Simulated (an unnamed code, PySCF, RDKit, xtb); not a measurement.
# Which structure has the formula SiHTeO2F?, part 2 of 2

Task: start from the formula SiHTeO2F, draw up candidate structures, narrow them down in stages, and characterise the one that lies lowest at 200 K.

xtb, the unnamed code and PySCF; isolated molecules. The steps go on from the part before.

## 9. Thermal terms of the finalists

At 200 K and 1 atm, ideal gas, rigid rotor and harmonic oscillator:

```
 label                    SMILES     spin  point group  lowest mode (cm⁻¹)  zero-point (kcal/mol)  G − E (kcal/mol)
 c550a          O[Si@]1(F)O[Te]1  singlet           C1                 124                   13.9               1.3
c550at  [O][Si]([OH])([F])[Te] ‡  triplet           C1                 123                   13.5               0.3
 c451a    [F][SiH]1[O][Te][O]1 ‡  singlet           Cs                  92                   12.7               0.6
```

Chiral structures get −RT ln 2 for their mirror image.

‡ marks the bonded skeleton alone, with all bonds drawn single: no Lewis structure was assigned that passes a check against the bond lengths.

## 10. Last filter: a higher level

Single points at CCSD(T)/def2-SVP + MP2/def2-TZVPP - MP2/def2-SVP on the refined geometries decide the order.

c550a, CCSD(T)/def2-SVP:

input.yaml

```yaml
crystal:
  periodic: [false, false, false]
  atoms:
    - {symbol: F, position_ang: [-2.568336, 3.028024, 1.893241]}
    - {symbol: O, position_ang: [-2.041621, 1.221824, 0.166431]}
    - {symbol: O, position_ang: [-0.206901, 3.366945, 0.483697]}
    - {symbol: Si, position_ang: [-1.351643, 2.377080, 1.085588]}
    - {symbol: Te, position_ang: [0.868017, 2.289023, 2.045181]}
    - {symbol: H, position_ang: [-1.450236, 0.737612, -0.420057]}
basis:
  gaussian:
    orbitals: def2-SVP
correlation:
  method: ccsd_t
  frozen_orbitals: {H: 0, Si: 5, O: 1, Te: 4, F: 1}
```

The run is started by

```bash
dft run input.yaml --threads 1 --pin off --max-ram 2610MiB --events-out events.jsonl --progress --plain --runs-dir runs
```

The log of the run, cut to the lines that bear on the results:

```text
Warning: RAYON_NUM_THREADS=1 ignored (pool sized by the plan → 1); use --threads N
Functional definition: HF
  name "HF"
[...]
933 factors; integrals over basis functions are off by at most 4.3e-4 eV
[...]
mean field -21918.26778804 eV, -805.4814844750 hartree, gradient 2.7e-6 eV, S^2 0.000000; 2 other end points of the search recorded, 0 dependent functions left out; unrestricted orbitals would lower it
[...]
12 core orbitals not correlated: weight in the atoms' cores, before any rotation towards them, 1.000 or more for the frozen orbitals, at most 0.000 for the correlated occupied ones
reference -21918.26778804 eV, -805.4814844750 hartree; 20, 20 occupied and 59, 59 virtual orbitals, 933 factors
second order -20.73654701 eV of doubles, -0.00000000 eV of singles
cycle   1  -20.41900401 eV  change    3.2e-1 eV  update   1.3e-1
[...]
cycle  11  -21.11869027 eV  change    2.6e-5 eV  update   2.3e-5
perturbative correction -0.58326126 eV, -0.0214344561 hartree
Total energy: -21939.96973957 eV, -806.2790164837 hartree
```

Run time: 17 s. Hardware: 1 thread of Arm Neoverse V2, shared host.

## 11. c550a at MP2/def2-TZVPP

Changes to input.yaml since step 10:

```diff
@@ -10,6 +10,3 @@
 basis:
-  gaussian:
-    orbitals: def2-SVP
-correlation:
-  method: ccsd_t
-  frozen_orbitals: {H: 0, Si: 5, O: 1, Te: 4, F: 1}
+  gaussian: {orbitals: def2-TZVPP}
+correlation: {method: mp2, frozen_orbitals: {H: 0, Si: 5, O: 1, Te: 4, F: 1}}
```

The run is started by

```bash
dft run input.yaml --threads 1 --pin off --max-ram 2610MiB --events-out events.jsonl --progress --plain --runs-dir runs
```

The log of the run, cut to the lines that bear on the results:

```text
Warning: RAYON_NUM_THREADS=1 ignored (pool sized by the plan → 1); use --threads N
[... 2 set-up lines as earlier in the session ...]
[...]
1418 factors; integrals over basis functions are off by at most 9.1e-4 eV
[...]
mean field -21930.76600198 eV, -805.9407853658 hartree, gradient 5.0e-6 eV, S^2 0.000000; 2 other end points of the search recorded, 0 dependent functions left out; unrestricted orbitals would lower it
[...]
12 core orbitals not correlated: weight in the atoms' cores, before any rotation towards them, 1.000 or more for the frozen orbitals, at most 0.000 for the correlated occupied ones
reference -21930.76600198 eV, -805.9407853658 hartree; 20, 20 occupied and 167, 167 virtual orbitals, 1418 factors
second order -35.24430676 eV of doubles, -0.00000000 eV of singles
Total energy: -21966.01030874 eV, -807.2359897498 hartree
```

Wall time 12 s (1 thread of Arm Neoverse V2, shared host).

## 12. c550at at CCSD(T)/def2-SVP

input.yaml

```yaml
crystal:
  periodic: [false, false, false]
  atoms:
    - {symbol: F, position_ang: [-2.467020, 2.995115, 1.960042]}
    - {symbol: O, position_ang: [-1.958802, 1.130312, 0.285201]}
    - {symbol: O, position_ang: [-0.343807, 3.450224, 0.222949]}
    - {symbol: Si, position_ang: [-1.305458, 2.454180, 0.992170]}
    - {symbol: Te, position_ang: [0.828373, 2.175332, 2.296621]}
    - {symbol: H, position_ang: [-1.504008, 0.815345, -0.502902]}
basis:
  gaussian:
    orbitals: def2-SVP
magnetization:
  spin_polarized: true
  initial_magnetization: 2
correlation:
  method: ccsd_t
  frozen_orbitals: {H: 0, Si: 5, O: 1, Te: 4, F: 1}
scf:
  omitted_lower_state_checks: [cluster_reference]
```

The run is started by

```bash
dft run input.yaml --threads 1 --pin off --max-ram 2610MiB --events-out events.jsonl --progress --plain --runs-dir runs
```

The log of the run, cut to the lines that bear on the results:

```text
Warning: RAYON_NUM_THREADS=1 ignored (pool sized by the plan → 1); use --threads N
[... 2 set-up lines as earlier in the session ...]
[...]
933 factors; integrals over basis functions are off by at most 4.8e-4 eV
[...]
mean field -21918.27558806 eV, -805.4817711204 hartree, gradient 3.3e-6 eV, S^2 2.042262; 11 other end points of the search recorded, 0 dependent functions left out
12 core orbitals not correlated: weight in the atoms' cores, before any rotation towards them, 1.000 or more for the frozen orbitals, at most 0.000 for the correlated occupied ones
reference -21918.27558806 eV, -805.4817711204 hartree; 21, 19 occupied and 58, 60 virtual orbitals, 933 factors
second order -19.68693073 eV of doubles, -0.00000000 eV of singles
cycle   1  -19.71474996 eV  change   -2.8e-2 eV  update   1.3e-1
[...]
cycle  16  -20.53585687 eV  change    2.1e-6 eV  update   2.9e-5
perturbative correction -0.51890631 eV, -0.0190694550 hartree
Total energy: -21939.33035124 eV, -806.2555193958 hartree
Checks for a lower state left out: cluster_reference
```

Wall time 73 s (1 thread of Arm Neoverse V2, shared host); peak memory 0.77 GiB.

For c550a, c451a the log finds that unrestricted Hartree-Fock orbitals lie lower, a sign to watch the closed-shell reference there.

## 13. Putting it together

Energies in kcal/mol from c550a; G adds the thermal terms to the CCSD(T)/def2-SVP + MP2/def2-TZVPP - MP2/def2-SVP energy.

| label | SMILES | spin | PBE0-D3(BJ)/def2-SVP | HF/def2-SVP | MP2/def2-SVP | CCSD(T)/def2-SVP + MP2/def2-TZVPP - MP2/def2-SVP | G | share at equilibrium | T1 |
| --- | --- | --- | --- | --- | --- | --- | --- | --- | --- |
| c550a | O[Si@]1(F)O[Te]1 | singlet | 0.0 | 0.0 | 0.0 | 0.0 | 0.0 | 100.0 % | 0.015 |
| c451a | [F][SiH]1[O][Te][O]1 ‡ | singlet | 15.8 | 12.2 | 15.3 | 12.5 | 11.7 | < 0.1 % | 0.014 |
| c550at | [O][Si]([OH])([F])[Te] ‡ | triplet | 12.8 | -0.2 | 24.0 | 18.7 | 17.6 | < 0.1 % | 0.034 |

‡ marks the bonded skeleton alone, with all bonds drawn single: no Lewis structure was assigned that passes a check against the bond lengths.

Lowest found: c550a, `O[Si@]1(F)O[Te]1`, a singlet of point group C1. Bond lengths: F1–Si4 1.599 Å, O2–Si4 1.630 Å, O3–Si4 1.629 Å, O3–Te5 2.181 Å, Si4–Te5 2.420 Å, O2–H6 0.963 Å. Angles: F1–Si4–O2 104.6°, F1–Si4–O3 118.3°, F1–Si4–Te5 120.8°, O2–Si4–O3 121.3°, O2–Si4–Te5 125.9°, O3–Si4–Te5 61.6°, Si4–O3–Te5 77.4°, O3–Te5–Si4 41.1°, Si4–O2–H6 116.1°.

```xyz
6

F    -2.5683    3.0280    1.8932
O    -2.0416    1.2218    0.1664
O    -0.2069    3.3669    0.4837
Si   -1.3516    2.3771    1.0856
Te    0.8680    2.2890    2.0452
H    -1.4502    0.7376   -0.4201
```

## 14. Density, orbitals and dipole (PBE0/def2-TZVPD)

input.yaml

```yaml
crystal:
  periodic: [false, false, false]
  atoms:
    - {symbol: F, position_ang: [-2.568336, 3.028024, 1.893241]}
    - {symbol: O, position_ang: [-2.041621, 1.221824, 0.166431]}
    - {symbol: O, position_ang: [-0.206901, 3.366945, 0.483697]}
    - {symbol: Si, position_ang: [-1.351643, 2.377080, 1.085588]}
    - {symbol: Te, position_ang: [0.868017, 2.289023, 2.045181]}
    - {symbol: H, position_ang: [-1.450236, 0.737612, -0.420057]}
basis:
  gaussian:
    orbitals: def2-TZVPD
hamiltonian:
  xc: {name: PBE0}
output: {forces: true, orbitals: {seedname: orbitals}}
```

The run is started by

```bash
dft run input.yaml --threads 1 --pin off --max-ram 2610MiB --events-out events.jsonl --progress --plain --runs-dir runs
```

The log of the run, cut to the lines that bear on the results:

```text
Warning: RAYON_NUM_THREADS=1 ignored (pool sized by the plan → 1); use --threads N
[... 2 set-up lines as earlier in the session ...]
[...]
1389 factors; their error is unknown
[...]
mean field -21995.29289570 eV, -808.3121049721 hartree, gradient 4.8e-5 eV, S^2 0.000000; 0 other end points of the search recorded, 0 dependent functions left out
[...]
reference -21995.29294094 eV, -808.3121066345 hartree; 32, 32 occupied and 199, 199 virtual orbitals, 1389 factors
Total energy: -21995.29294094 eV, -808.3121066345 hartree
Atom 0 at    -2.568336     3.028024     1.893241 Å, force     0.693194    -0.370086    -0.517125 eV/Å
Atom 1 at    -2.041621     1.221824     0.166431 Å, force     0.268768     0.366216     0.215071 eV/Å
Atom 2 at    -0.206901     3.366945     0.483697 Å, force    -0.213720    -0.538490     0.491688 eV/Å
Atom 3 at    -1.351643     2.377080     1.085588 Å, force    -0.291292     0.243490     0.113913 eV/Å
Atom 4 at     0.868017     2.289023     2.045181 Å, force    -0.388633     0.225905    -0.389165 eV/Å
Atom 5 at    -1.450236     0.737612    -0.420057 Å, force    -0.068317     0.072965     0.085619 eV/Å
Dipole moment:     0.252340    -0.450737    -0.029866 e Å
```

Wall time 15 s (1 thread of Arm Neoverse V2, shared host); peak memory 0.64 GiB.

## 15. Frequencies after a tight-binding relaxation (GFN2-xTB)

start.xyz

```xyz
6
c550a
F     -2.568336     3.028024     1.893241
O     -2.041621     1.221824     0.166431
O     -0.206901     3.366945     0.483697
Si    -1.351643     2.377080     1.085588
Te     0.868017     2.289023     2.045181
H     -1.450236     0.737612    -0.420057
```

The run is started by

```bash
xtb start.xyz --gfn 2 --ohess tight
```

The log of the run, cut to the lines that bear on the results:

```text
* xtb version 6.7.1
[...]
          :  # basis functions                  33          :
[...]
          :  # electrons                        30          :
[...]
          :  Hamiltonian                  GFN2-xTB          :
[...]
          :  net charge                          0          :
          :  unpaired electrons                  0          :
[...]
   *** convergence criteria satisfied after 16 iterations ***
[...]
   *** GEOMETRY OPTIMIZATION CONVERGED AFTER 12 ITERATIONS ***
[...]
   *** convergence criteria satisfied after 3 iterations ***
[...]
         ::                     SUMMARY                     ::
         :::::::::::::::::::::::::::::::::::::::::::::::::::::
         :: total energy             -18.318687546497 Eh    ::
         :: gradient norm              0.000246688133 Eh/a0 ::
         :: HOMO-LUMO gap              2.271705866360 eV    ::
         ::.................................................::
         :: SCC energy               -18.396051711113 Eh    ::
         :: -> isotropic ES            0.074894238577 Eh    ::
         :: -> anisotropic ES         -0.005268224611 Eh    ::
         :: -> anisotropic XC         -0.010333940463 Eh    ::
         :: -> dispersion             -0.004559445684 Eh    ::
         :: repulsion energy           0.077364164615 Eh    ::
         :: add. restraining           0.000000000000 Eh    ::
         :: total charge              -0.000000000000 e     ::
         :::::::::::::::::::::::::::::::::::::::::::::::::::::
[...]
        15        2.0000           -0.3822772             -10.4023 (HOMO)
        16                         -0.2987937              -8.1306 (LUMO)
[...]
     #   Z          covCN         q      C6AA      α(0)
     1   9          0.705    -0.218    11.431     3.992
     2   8          1.576    -0.422    21.320     6.231
     3   8          1.473    -0.426    21.517     6.253
     4  14          3.178     0.660   138.399    24.895
     5  52          1.628     0.072   416.346    37.740
     6   1          0.812     0.333     0.630     1.246
[...]
          | TOTAL ENERGY              -18.318687546485 Eh   |
          | TOTAL ENTHALPY            -18.290339094164 Eh   |
          | TOTAL FREE ENERGY         -18.330151241182 Eh   |
          | GRADIENT NORM               0.000246528663 Eh/α |
[...]
```

## 16. Electronic excitations (TD-B3LYP/def2-SVPD)

An in-house driver calls PySCF's response routines at TD-B3LYP/def2-SVPD; it has no typed input.

The log of the run:

```text
coarse grid: 32576 points
cycle   1  E = -804.5487602080  dE = -2.369e+01  |g| = 3.301e+00  |ddm| = 1.117e+01
cycle   2  E = -778.2225234627  dE =  2.633e+01  |g| = 8.282e+00  |ddm| = 1.483e+01
cycle   3  E = -807.0361520008  dE = -2.881e+01  |g| = 2.094e+00  |ddm| = 1.054e+01
cycle   4  E = -806.0704166875  dE =  9.657e-01  |g| = 2.827e+00  |ddm| = 4.840e+00
cycle   5  E = -808.3274598363  dE = -2.257e+00  |g| = 3.057e-01  |ddm| = 3.205e+00
cycle   6  E = -808.3524920010  dE = -2.503e-02  |g| = 1.908e-01  |ddm| = 7.728e-01
cycle   7  E = -808.3598639648  dE = -7.372e-03  |g| = 6.544e-02  |ddm| = 2.705e-01
cycle   8  E = -808.3606606813  dE = -7.967e-04  |g| = 1.513e-02  |ddm| = 5.716e-02
cycle   9  E = -808.3607076639  dE = -4.698e-05  |g| = 5.616e-03  |ddm| = 2.280e-02
cycle  10  E = -808.3607159473  dE = -8.283e-06  |g| = 1.388e-03  |ddm| = 8.609e-03
final grid: 65368 points
cycle  11  E = -808.3606993290  dE =  1.261e-06  |g| = 2.588e-03  |ddm| = 5.593e-03
cycle  12  E = -808.3606898241  dE =  9.505e-06  |g| = 6.730e-03  |ddm| = 1.032e-02
cycle  13  E = -808.3607010886  dE = -1.126e-05  |g| = 8.514e-04  |ddm| = 6.870e-03
cycle  14  E = -808.3607012393  dE = -1.507e-07  |g| = 1.108e-04  |ddm| = 9.328e-04
cycle  15  E = -808.3607012422  dE = -2.885e-09  |g| = 1.704e-05  |ddm| = 1.292e-04
cycle  16  E = -808.3607012422  dE = -7.412e-11  |g| = 5.081e-06  |ddm| = 3.190e-05
converged SCF energy = -808.3607012422

Static polarisability (au): isotropic 70.798, principal 58.058 64.100 90.237

Singlet excitations
state   eV       nm        f      main configurations
  1   1.5920    778.8   0.00003   H->L 1.00
  2   3.3361    371.6   0.01229   H-1->L 0.96
  3   4.2937    288.8   0.01606   H->L+1 0.98
  4   4.8348    256.4   0.00205   H-2->L 0.97
  5   5.3654    231.1   0.01838   H->L+2 0.97
  6   5.9157    209.6   0.05552   H-1->L+1 0.54, H-3->L 0.38
  7   6.1098    202.9   0.04351   H->L+4 0.30, H-3->L 0.30, H-1->L+1 0.18
  8   6.1820    200.6   0.09866   H->L+3 0.85, H->L+4 0.12

Triplet excitations (Tamm-Dancoff, eV): 0.9624 2.3613 3.9278
```

The roots found:

| excited state | energy (eV) | strength |
| --- | --- | --- |
| 1 | 1.592 | 0.0000 |
| 2 | 3.336 | 0.0123 |
| 3 | 4.294 | 0.0161 |
| 4 | 4.835 | 0.0021 |
| 5 | 5.365 | 0.0184 |
| 6 | 5.916 | 0.0555 |
| 7 | 6.110 | 0.0435 |
| 8 | 6.182 | 0.0987 |

## 17. The cation at the same geometry (PBE0/def2-TZVPD)

input.yaml

```yaml
basis:
  gaussian:
    orbitals: def2-TZVPD
crystal:
  periodic: [false, false, false]
  atoms:
    - symbol: F
      position_ang: [-2.568336, 3.028024, 1.893241]
    - symbol: O
      position_ang: [-2.041621, 1.221824, 0.166431]
    - symbol: O
      position_ang: [-0.206901, 3.366945, 0.483697]
    - symbol: Si
      position_ang: [-1.351643, 2.377080, 1.085588]
    - symbol: Te
      position_ang: [0.868017, 2.289023, 2.045181]
    - symbol: H
      position_ang: [-1.450236, 0.737612, -0.420057]
total_charge: 1
magnetization:
  spin_polarized: true
  initial_magnetization: 1
hamiltonian:
  xc: {name: PBE0}
```

The run is started by

```bash
dft run input.yaml --threads 1 --pin off --max-ram 2610MiB --events-out events.jsonl --progress --plain --runs-dir runs
```

The log of the run:

```text
Warning: RAYON_NUM_THREADS=1 ignored (pool sized by the plan → 1); use --threads N
[... 2 set-up lines as earlier in the session ...]
  parameter a = 0.25
  parameter kappa = 0.804
  parameter beta = 0.06672455060314922
  exchange = (1 - a)*pbe_x(kappa = kappa, mu = beta*pi^2/3) + a*exact_x
  correlation = pbe_c(beta = beta)
1389 factors; their error is unknown
mean field evaluation 1: about -21957.3424 eV, gradient 8.8e1 eV
mean field evaluation 2: about -21680.2061 eV, gradient 2.3e2 eV
mean field evaluation 4: about -21976.5779 eV, gradient 5.0e1 eV
mean field evaluation 8: about -21986.3381 eV, gradient 3.9e-1 eV
mean field evaluation 16: about -21986.5192 eV, gradient 1.8e-2 eV
mean field evaluation 32: about -21986.4936 eV, gradient 8.4e-1 eV
mean field -21986.51922916 eV, -807.9896786737 hartree, gradient 2.3e-5 eV, S^2 0.759005; 4 other end points of the search recorded, 0 dependent functions left out
reference -21986.51927396 eV, -807.9896803199 hartree; 32, 31 occupied and 199, 200 virtual orbitals, 1389 factors
Total energy: -21986.51927396 eV, -807.9896803199 hartree
```

Run time: 31 s. Hardware: 1 thread of Arm Neoverse V2, shared host; peak memory 0.77 GiB.

Difference from the parent: 8.77 eV.

## 18. The anion at the same geometry (PBE0/def2-TZVPD)

input.yaml

```yaml
crystal:
  periodic: [false, false, false]
  atoms:
    - {symbol: F, position_ang: [-2.568336, 3.028024, 1.893241]}
    - {symbol: O, position_ang: [-2.041621, 1.221824, 0.166431]}
    - {symbol: O, position_ang: [-0.206901, 3.366945, 0.483697]}
    - {symbol: Si, position_ang: [-1.351643, 2.377080, 1.085588]}
    - {symbol: Te, position_ang: [0.868017, 2.289023, 2.045181]}
    - {symbol: H, position_ang: [-1.450236, 0.737612, -0.420057]}
basis:
  gaussian:
    orbitals: def2-TZVPD
total_charge: -1
magnetization:
  spin_polarized: true
  initial_magnetization: 1
hamiltonian:
  xc: {name: PBE0}
scf:
  lower_state_search: off
```

The run is started by

```bash
dft run input.yaml --threads 1 --pin off --max-ram 2610MiB --events-out events.jsonl --progress --plain --runs-dir runs
```

The log of the run, cut to the lines that bear on the results:

```text
Warning: RAYON_NUM_THREADS=1 ignored (pool sized by the plan → 1); use --threads N
[... 2 set-up lines as earlier in the session ...]
[...]
1389 factors; their error is unknown
[...]
mean field -21996.86910627 eV, -808.3700296421 hartree, gradient 4.6e-6 eV, S^2 0.753636; 0 other end points of the search recorded, 0 dependent functions left out
reference -21996.86915557 eV, -808.3700314538 hartree; 33, 32 occupied and 198, 199 virtual orbitals, 1389 factors
Total energy: -21996.86915557 eV, -808.3700314538 hartree
Checks for a lower state left out: stability, starts, cluster_reference, orbital_swaps, neighbouring_geometries, increment
```

Wall time 14 s (1 thread of Arm Neoverse V2, shared host); peak memory 0.68 GiB.

Parent less the species with the added electron: 1.58 eV.

## 19. The triplet at the same geometry (PBE0/def2-TZVPD)

Changes to input.yaml since step 18:

```diff
@@ -12,9 +12,6 @@
     orbitals: def2-TZVPD
-total_charge: -1
 magnetization:
   spin_polarized: true
-  initial_magnetization: 1
+  initial_magnetization: 2
 hamiltonian:
   xc: {name: PBE0}
-scf:
-  lower_state_search: off
```

The run is started by

```bash
dft run input.yaml --threads 1 --pin off --max-ram 2610MiB --events-out events.jsonl --progress --plain --runs-dir runs
```

The log of the run, cut to the lines that bear on the results:

```text
Warning: RAYON_NUM_THREADS=1 ignored (pool sized by the plan → 1); use --threads N
[... 7 set-up lines as earlier in the session ...]
1389 factors; their error is unknown
mean field evaluation 1: about -21981.8765 eV, gradient 6.0e1 eV
mean field evaluation 2: about -21898.4525 eV, gradient 1.4e2 eV
mean field evaluation 4: about -21993.3861 eV, gradient 1.5e1 eV
mean field evaluation 8: about -21994.0960 eV, gradient 2.3e-1 eV
mean field evaluation 16: about -21994.2776 eV, gradient 1.2e-3 eV
mean field -21994.27762640 eV, -808.2747945135 hartree, gradient 7.4e-5 eV, S^2 2.009494; 2 other end points of the search recorded, 0 dependent functions left out
reference -21994.27767712 eV, -808.2747963774 hartree; 33, 31 occupied and 198, 200 virtual orbitals, 1389 factors
Total energy: -21994.27767712 eV, -808.2747963774 hartree
```

It took 24 s on 1 thread of Arm Neoverse V2, shared host; peak memory 0.77 GiB.

It lies 1.02 eV above the singlet.

## 20. Outcome

This closing draws on all 2 parts.

| quantity | value |
| --- | --- |
| lowest structure found | O[Si@]1(F)O[Te]1, singlet, C1 |
| next finalist | [F][SiH]1[O][Te][O]1 ‡, singlet, 11.7 kcal/mol higher in G |
| share at equilibrium, among the finalists | 100.0 % |
| funnel | 77 starts, 57 minima at GFN2-xTB, 20 screening runs, 3 rescued, 3 relaxed, 3 ranked |
| harmonic wavenumbers, lowest and highest (PBE0-D3(BJ)/def2-SVP) | 124 and 3919 cm⁻¹ |
| rotational constants, same geometry | 0.1694, 0.04017, 0.03802 cm⁻¹ |
| dipole moment (PBE0/def2-TZVPD) | 2.49 D |
| HOMO energy (PBE0/def2-TZVPD) | -6.64 eV |
| LUMO energy (PBE0/def2-TZVPD) | -3.40 eV |
| HOMO–LUMO gap (PBE0/def2-TZVPD) | 3.24 eV |
| lowest excitation (TD-B3LYP/def2-SVPD) | 1.59 eV (f = 0.000) |
| strongest of the states computed, same level | 6.18 eV (f = 0.099) |
| lowest triplet excitation, same level, Tamm-Dancoff | 0.96 eV |
| vertical ionisation energy | 8.77 eV |
| vertical electron affinity | 1.58 eV |
| vertical triplet less singlet | +1.02 eV |

The lowest structure found is `O[Si@]1(F)O[Te]1`. Among the finalists first place is clear (11.7 kcal/mol); structures outside the list aren't covered. PBE0-D3(BJ)/def2-SVP and MP2/def2-SVP already put its bonding pattern lowest among the structures in one piece; HF/def2-SVP favours the triplet [O][Si]([OH])([F])[Te] ‡. Spin-orbit coupling, which matters for elements this heavy, is left out. 6 minima inside the window were never screened. Lowest found is not proven lowest: the search is finite, and each finalist counts with one conformer. Patterns outside the rules of the enumeration were met only by chance.

‡ marks the bonded skeleton alone, with all bonds drawn single: no Lewis structure was assigned that passes a check against the bond lengths.
